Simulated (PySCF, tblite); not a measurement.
# C₁₀H₁₀Fe: changes of charge, part 2 of 2

tblite 0.8.0 and PySCF 2.14.0. Atoms count from 0. Earlier steps stand in the parts before.

## Step 8: Single point (C₁₀H₁₀Fe+ (doublet)): HSE06/ma-def2-SVP

Geometry: PBE0-D3(BJ)/def2-SVP.

The job: settings as JSON, then the geometry in Å.

```
{"job": {"kind": "sp", "xc": "HSE06", "basis": "ma-def2-SVP", "grid": 2}, "charge": 1, "multiplicity": 2}
Fe    -0.002085     0.003936    -0.000460
C      1.202683    -0.000421     1.761993
C      0.377742     1.153263     1.717496
C     -0.980490     0.724463     1.655781
C     -0.987033    -0.704961     1.658772
C      0.366789    -1.146090     1.722546
C      1.204666     0.002106    -1.761241
C      0.374618     1.152274    -1.719956
C     -0.981820     0.717790    -1.658545
C     -0.982312    -0.711674    -1.658558
C      0.373589    -1.147170    -1.720175
H      2.292828    -0.005696     1.774695
H      0.725042     2.186384     1.709415
H     -1.856501     1.371453     1.621180
H     -1.868898    -1.344053     1.625808
H      0.704226    -2.182512     1.717501
H      2.294825     0.001558    -1.772900
H      0.717398     2.186924    -1.713183
H     -1.860585     1.361140    -1.625961
H     -1.861540    -1.354379    -1.625515
H      0.715525    -2.182106    -1.712662
```

Output:

```text
final grid: 179056 points
cycle   1  E = -1649.5178220088  dE =  3.000e-08  |g| = 4.008e-04  |ddm| = 1.059e-03
cycle   2  E = -1649.5178203812  dE =  1.628e-06  |g| = 2.287e-03  |ddm| = 4.953e-03
cycle   3  E = -1649.5178220411  dE = -1.660e-06  |g| = 1.006e-04  |ddm| = 4.242e-03
cycle   4  E = -1649.5178220715  dE = -3.035e-08  |g| = 1.646e-05  |ddm| = 2.999e-04
cycle   5  E = -1649.5178220722  dE = -7.394e-10  |g| = 1.352e-05  |ddm| = 1.127e-04
converged SCF energy = -1649.5178220722
```

Run time: 15 min. Hardware: 1 thread of Intel Xeon Platinum 8488C, shared host; peak memory 1.4 GiB.

## Step 9: Single point (C₁₀H₁₀Fe): HSE06/ma-def2-SVP in dimethylsulfoxide

Geometry: PBE0-D3(BJ)/def2-SVP.

The job: settings as JSON, then the geometry in Å.

```
{"job": {"kind": "sp", "xc": "HSE06", "basis": "ma-def2-SVP", "grid": 2, "solvent": "dimethylsulfoxide"}, "charge": 0, "multiplicity": 1}
Fe     0.000321     0.001711     0.000374
C      1.211434    -0.000304     1.638148
C      0.376095     1.155187     1.635854
C     -0.980919     0.717968     1.634323
C     -0.984428    -0.707779     1.635260
C      0.370408    -1.151654     1.637345
C      1.212814     0.001082    -1.637397
C      0.374985     1.154611    -1.636754
C     -0.980939     0.714428    -1.636074
C     -0.981281    -0.711200    -1.635850
C      0.374426    -1.152037    -1.636375
H      2.300191    -0.003008     1.619510
H      0.715138     2.189793     1.615236
H     -1.860150     1.359983     1.611914
H     -1.866789    -1.345515     1.613711
H      0.704361    -2.187940     1.618152
H      2.301558     0.000811    -1.617774
H      0.711723     2.189982    -1.616711
H     -1.861608     1.354517    -1.614996
H     -1.862252    -1.350867    -1.614579
H      0.710647    -2.187569    -1.616088
```

Output:

```text
final grid: 179056 points
cycle   1  E = -1649.7610239980  dE = -4.932e-04  |g| = 2.588e-02  |ddm| = 1.686e+00
cycle   2  E = -1649.7602277590  dE =  7.962e-04  |g| = 7.750e-02  |ddm| = 3.812e-01
cycle   3  E = -1649.7608179248  dE = -5.902e-04  |g| = 4.883e-02  |ddm| = 2.972e-01
cycle   4  E = -1649.7611938631  dE = -3.759e-04  |g| = 1.790e-03  |ddm| = 1.335e-01
cycle   5  E = -1649.7611945390  dE = -6.759e-07  |g| = 7.039e-04  |ddm| = 8.053e-03
cycle   6  E = -1649.7611946344  dE = -9.549e-08  |g| = 1.791e-04  |ddm| = 6.338e-03
cycle   7  E = -1649.7611946398  dE = -5.351e-09  |g| = 1.688e-05  |ddm| = 5.204e-04
converged SCF energy = -1649.7611946398
```

Wall time 42 s (1 thread of Intel Xeon Platinum 8488C, shared host); peak memory 1.6 GiB.

## Step 10: Single point (C₁₀H₁₀Fe+ (doublet)): HSE06/ma-def2-SVP in dimethylsulfoxide

Geometry: PBE0-D3(BJ)/def2-SVP.

The job: settings as JSON, then the geometry in Å.

```
{"job": {"kind": "sp", "xc": "HSE06", "basis": "ma-def2-SVP", "grid": 2, "solvent": "dimethylsulfoxide"}, "charge": 1, "multiplicity": 2}
Fe    -0.002085     0.003936    -0.000460
C      1.202683    -0.000421     1.761993
C      0.377742     1.153263     1.717496
C     -0.980490     0.724463     1.655781
C     -0.987033    -0.704961     1.658772
C      0.366789    -1.146090     1.722546
C      1.204666     0.002106    -1.761241
C      0.374618     1.152274    -1.719956
C     -0.981820     0.717790    -1.658545
C     -0.982312    -0.711674    -1.658558
C      0.373589    -1.147170    -1.720175
H      2.292828    -0.005696     1.774695
H      0.725042     2.186384     1.709415
H     -1.856501     1.371453     1.621180
H     -1.868898    -1.344053     1.625808
H      0.704226    -2.182512     1.717501
H      2.294825     0.001558    -1.772900
H      0.717398     2.186924    -1.713183
H     -1.860585     1.361140    -1.625961
H     -1.861540    -1.354379    -1.625515
H      0.715525    -2.182106    -1.712662
```

Output:

```text
final grid: 179056 points
cycle   1  E = -1649.5934258585  dE =  1.307e-04  |g| = 4.852e-02  |ddm| = 1.565e+00
cycle   2  E = -1649.5690793297  dE =  2.435e-02  |g| = 2.791e-01  |ddm| = 6.280e-01
cycle   3  E = -1649.5942557161  dE = -2.518e-02  |g| = 9.826e-03  |ddm| = 4.649e-01
cycle   4  E = -1649.5943049970  dE = -4.928e-05  |g| = 7.834e-04  |ddm| = 3.936e-02
cycle   5  E = -1649.5943052900  dE = -2.929e-07  |g| = 3.477e-04  |ddm| = 4.039e-03
cycle   6  E = -1649.5943053299  dE = -3.989e-08  |g| = 8.541e-05  |ddm| = 3.061e-03
cycle   7  E = -1649.5943053439  dE = -1.401e-08  |g| = 3.564e-05  |ddm| = 3.535e-04
cycle   8  E = -1649.5943053344  dE =  9.503e-09  |g| = 1.303e-05  |ddm| = 1.538e-04
converged SCF energy = -1649.5943053344
```

Run time: 71 s. Hardware: 1 thread of Intel Xeon Platinum 8488C, shared host; peak memory 1.6 GiB.

## Step 11: Single point (C₁₀H₁₀Fe): HSE06/ma-def2-SVP in tetrahydrofuran

Geometry: PBE0-D3(BJ)/def2-SVP.

The job: settings as JSON, then the geometry in Å.

```
{"job": {"kind": "sp", "xc": "HSE06", "basis": "ma-def2-SVP", "grid": 2, "solvent": "tetrahydrofuran"}, "charge": 0, "multiplicity": 1}
Fe     0.000321     0.001711     0.000374
C      1.211434    -0.000304     1.638148
C      0.376095     1.155187     1.635854
C     -0.980919     0.717968     1.634323
C     -0.984428    -0.707779     1.635260
C      0.370408    -1.151654     1.637345
C      1.212814     0.001082    -1.637397
C      0.374985     1.154611    -1.636754
C     -0.980939     0.714428    -1.636074
C     -0.981281    -0.711200    -1.635850
C      0.374426    -1.152037    -1.636375
H      2.300191    -0.003008     1.619510
H      0.715138     2.189793     1.615236
H     -1.860150     1.359983     1.611914
H     -1.866789    -1.345515     1.613711
H      0.704361    -2.187940     1.618152
H      2.301558     0.000811    -1.617774
H      0.711723     2.189982    -1.616711
H     -1.861608     1.354517    -1.614996
H     -1.862252    -1.350867    -1.614579
H      0.710647    -2.187569    -1.616088
```

Output:

```text
final grid: 179056 points
cycle   1  E = -1649.7597939570  dE = -3.110e-04  |g| = 2.217e-02  |ddm| = 1.373e+00
cycle   2  E = -1649.7591195224  dE =  6.744e-04  |g| = 7.073e-02  |ddm| = 3.155e-01
cycle   3  E = -1649.7596656785  dE = -5.462e-04  |g| = 3.978e-02  |ddm| = 2.602e-01
cycle   4  E = -1649.7599169416  dE = -2.513e-04  |g| = 1.479e-03  |ddm| = 1.121e-01
cycle   5  E = -1649.7599174472  dE = -5.056e-07  |g| = 5.740e-04  |ddm| = 6.680e-03
cycle   6  E = -1649.7599174981  dE = -5.086e-08  |g| = 1.352e-04  |ddm| = 4.226e-03
cycle   7  E = -1649.7599175010  dE = -2.895e-09  |g| = 2.299e-05  |ddm| = 4.242e-04
converged SCF energy = -1649.7599175010
```

Run time: 42 s. Hardware: 1 thread of Intel Xeon Platinum 8488C, shared host; peak memory 1.6 GiB.

## Step 12: Single point (C₁₀H₁₀Fe+ (doublet)): HSE06/ma-def2-SVP in tetrahydrofuran

Geometry: PBE0-D3(BJ)/def2-SVP.

The job: settings as JSON, then the geometry in Å.

```
{"job": {"kind": "sp", "xc": "HSE06", "basis": "ma-def2-SVP", "grid": 2, "solvent": "tetrahydrofuran"}, "charge": 1, "multiplicity": 2}
Fe    -0.002085     0.003936    -0.000460
C      1.202683    -0.000421     1.761993
C      0.377742     1.153263     1.717496
C     -0.980490     0.724463     1.655781
C     -0.987033    -0.704961     1.658772
C      0.366789    -1.146090     1.722546
C      1.204666     0.002106    -1.761241
C      0.374618     1.152274    -1.719956
C     -0.981820     0.717790    -1.658545
C     -0.982312    -0.711674    -1.658558
C      0.373589    -1.147170    -1.720175
H      2.292828    -0.005696     1.774695
H      0.725042     2.186384     1.709415
H     -1.856501     1.371453     1.621180
H     -1.868898    -1.344053     1.625808
H      0.704226    -2.182512     1.717501
H      2.294825     0.001558    -1.772900
H      0.717398     2.186924    -1.713183
H     -1.860585     1.361140    -1.625961
H     -1.861540    -1.354379    -1.625515
H      0.715525    -2.182106    -1.712662
```

Output:

```text
final grid: 179056 points
cycle   1  E = -1649.5846149827  dE =  1.394e-04  |g| = 4.084e-02  |ddm| = 1.303e+00
cycle   2  E = -1649.5673736974  dE =  1.724e-02  |g| = 2.347e-01  |ddm| = 5.130e-01
cycle   3  E = -1649.5852025214  dE = -1.783e-02  |g| = 8.566e-03  |ddm| = 3.962e-01
cycle   4  E = -1649.5852403519  dE = -3.783e-05  |g| = 5.738e-04  |ddm| = 3.568e-02
cycle   5  E = -1649.5852405247  dE = -1.728e-07  |g| = 2.750e-04  |ddm| = 2.815e-03
cycle   6  E = -1649.5852405610  dE = -3.629e-08  |g| = 8.925e-05  |ddm| = 1.916e-03
cycle   7  E = -1649.5852405649  dE = -3.889e-09  |g| = 2.977e-05  |ddm| = 3.331e-04
converged SCF energy = -1649.5852405649
```

Run time: 65 s. Hardware: 1 thread of Intel Xeon Platinum 8488C, shared host; peak memory 1.6 GiB.

## Step 13: Single point (C10H10Fe): HSE06/ma-def2-SVP in water

Geometry: PBE0-D3(BJ)/def2-SVP.

The job: settings as JSON, then the geometry in Å.

```
{"job": {"kind": "sp", "xc": "HSE06", "basis": "ma-def2-SVP", "grid": 2, "solvent": "water"}, "charge": 0, "multiplicity": 1}
Fe     0.000321     0.001711     0.000374
C      1.211434    -0.000304     1.638148
C      0.376095     1.155187     1.635854
C     -0.980919     0.717968     1.634323
C     -0.984428    -0.707779     1.635260
C      0.370408    -1.151654     1.637345
C      1.212814     0.001082    -1.637397
C      0.374985     1.154611    -1.636754
C     -0.980939     0.714428    -1.636074
C     -0.981281    -0.711200    -1.635850
C      0.374426    -1.152037    -1.636375
H      2.300191    -0.003008     1.619510
H      0.715138     2.189793     1.615236
H     -1.860150     1.359983     1.611914
H     -1.866789    -1.345515     1.613711
H      0.704361    -2.187940     1.618152
H      2.301558     0.000811    -1.617774
H      0.711723     2.189982    -1.616711
H     -1.861608     1.354517    -1.614996
H     -1.862252    -1.350867    -1.614579
H      0.710647    -2.187569    -1.616088
```

Output:

```text
final grid: 179056 points
cycle   1  E = -1649.7611275753  dE = -5.105e-04  |g| = 2.617e-02  |ddm| = 1.713e+00
cycle   2  E = -1649.7603241862  dE =  8.034e-04  |g| = 7.791e-02  |ddm| = 3.868e-01
cycle   3  E = -1649.7609140897  dE = -5.899e-04  |g| = 4.959e-02  |ddm| = 2.999e-01
cycle   4  E = -1649.7613015418  dE = -3.875e-04  |g| = 1.815e-03  |ddm| = 1.353e-01
cycle   5  E = -1649.7613023122  dE = -7.704e-07  |g| = 7.153e-04  |ddm| = 8.188e-03
cycle   6  E = -1649.7613023947  dE = -8.250e-08  |g| = 1.830e-04  |ddm| = 6.558e-03
cycle   7  E = -1649.7613024002  dE = -5.521e-09  |g| = 1.648e-05  |ddm| = 5.282e-04
converged SCF energy = -1649.7613024002
```

It took 46 s on 1 thread of Intel Xeon Platinum 8488C, shared host; peak memory 1.6 GiB.

## Step 14: Single point (C10H10Fe+ (doublet)): HSE06/ma-def2-SVP in water

Geometry: PBE0-D3(BJ)/def2-SVP.

The job: settings as JSON, then the geometry in Å.

```
{"job": {"kind": "sp", "xc": "HSE06", "basis": "ma-def2-SVP", "grid": 2, "solvent": "water"}, "charge": 1, "multiplicity": 2}
Fe    -0.002085     0.003936    -0.000460
C      1.202683    -0.000421     1.761993
C      0.377742     1.153263     1.717496
C     -0.980490     0.724463     1.655781
C     -0.987033    -0.704961     1.658772
C      0.366789    -1.146090     1.722546
C      1.204666     0.002106    -1.761241
C      0.374618     1.152274    -1.719956
C     -0.981820     0.717790    -1.658545
C     -0.982312    -0.711674    -1.658558
C      0.373589    -1.147170    -1.720175
H      2.292828    -0.005696     1.774695
H      0.725042     2.186384     1.709415
H     -1.856501     1.371453     1.621180
H     -1.868898    -1.344053     1.625808
H      0.704226    -2.182512     1.717501
H      2.294825     0.001558    -1.772900
H      0.717398     2.186924    -1.713183
H     -1.860585     1.361140    -1.625961
H     -1.861540    -1.354379    -1.625515
H      0.715525    -2.182106    -1.712662
```

Output:

```text
final grid: 179056 points
cycle   1  E = -1649.5940959560  dE =  1.278e-04  |g| = 4.913e-02  |ddm| = 1.586e+00
cycle   2  E = -1649.5691324653  dE =  2.496e-02  |g| = 2.826e-01  |ddm| = 6.378e-01
cycle   3  E = -1649.5949468274  dE = -2.581e-02  |g| = 9.921e-03  |ddm| = 4.703e-01
cycle   4  E = -1649.5949970865  dE = -5.026e-05  |g| = 8.040e-04  |ddm| = 3.962e-02
cycle   5  E = -1649.5949973504  dE = -2.639e-07  |g| = 3.556e-04  |ddm| = 4.167e-03
cycle   6  E = -1649.5949974141  dE = -6.369e-08  |g| = 8.477e-05  |ddm| = 3.188e-03
cycle   7  E = -1649.5949974116  dE =  2.462e-09  |g| = 3.607e-05  |ddm| = 3.562e-04
converged SCF energy = -1649.5949974116
```

Wall time 61 s (1 thread of Intel Xeon Platinum 8488C, shared host); peak memory 1.6 GiB.

## Step 15: Changes of charge: HSE06/ma-def2-SVP

This step combines the energies above: geometries from PBE0-D3(BJ)/def2-SVP, zero-point and thermal terms from GFN2-xTB.

The job: settings as JSON, then the geometry in Å.

```
{"job": {"kind": "rx", "dirs": [1], "deep": 6, "no_vertical": 1, "level": {"xc": "HSE06", "basis": "ma-def2-SVP", "solvents": ["dimethylsulfoxide", "tetrahydrofuran", "water"]}}, "charge": 0, "multiplicity": 1}
Fe     0.000321     0.001711     0.000374
C      1.211434    -0.000304     1.638148
C      0.376095     1.155187     1.635854
C     -0.980919     0.717968     1.634323
C     -0.984428    -0.707779     1.635260
C      0.370408    -1.151654     1.637345
C      1.212814     0.001082    -1.637397
C      0.374985     1.154611    -1.636754
C     -0.980939     0.714428    -1.636074
C     -0.981281    -0.711200    -1.635850
C      0.374426    -1.152037    -1.636375
H      2.300191    -0.003008     1.619510
H      0.715138     2.189793     1.615236
H     -1.860150     1.359983     1.611914
H     -1.866789    -1.345515     1.613711
H      0.704361    -2.187940     1.618152
H      2.301558     0.000811    -1.617774
H      0.711723     2.189982    -1.616711
H     -1.861608     1.354517    -1.614996
H     -1.862252    -1.350867    -1.614579
H      0.710647    -2.187569    -1.616088
```

Output (the driver's rows laid out field by field):

```text
ionisation and electron attachment, HSE06/ma-def2-SVP // PBE0-D3(BJ)/def2-SVP

row 1
  change                  oxidation
  charge                  1
  multiplicity            2
  formula                 C10H10Fe
  kept                    yes
  pieces                  1
  point_group             C2v
  adiabatic_electronic_ev 6.446
  adiabatic_ev            6.4285
  free_energy_ev          6.3468
  s2                      0.79
  bonds_moved             0 1 2.037 2.135; 0 6 2.038 2.135; 0 5 2.036 2.104; 0 10 2.037 2.103
  spin_on                 0 Fe 1.239
  charge_moved            0 Fe 0.252
  vertical_back_ev        6.3443
  relaxation_parent_ev    0.1017
  solution                solvent dimethylsulfoxide, absolute_potential_v 4.4421, solvation_parent_kj -17.03, solvation_ion_kj -200.81; solvent tetrahydrofuran, absolute_potential_v 4.654, solvation_parent_kj -13.68, solvation_ion_kj -177.01; solvent water, absolute_potential_v 4.4262, solvation_parent_kj -17.31, solvation_ion_kj -202.62
```

It took 27 min on 1 thread of Intel Xeon Platinum 8488C, shared host; peak memory 1.6 GiB.

## Step 16: Outcome

This closing draws on all 2 parts.

| quantity | value |
| --- | --- |
| strongest single infrared mode (GFN2-xTB) | 3119 cm⁻¹, 133 km/mol |
| zero-point energy (GFN2-xTB) | 100.5 kcal/mol |

All 57 modes are real, so the xTB geometry is a minimum. GFN2-xTB is a fitted tight-binding method: band positions and strengths are rough. Its intensities can rank the bands wrongly.
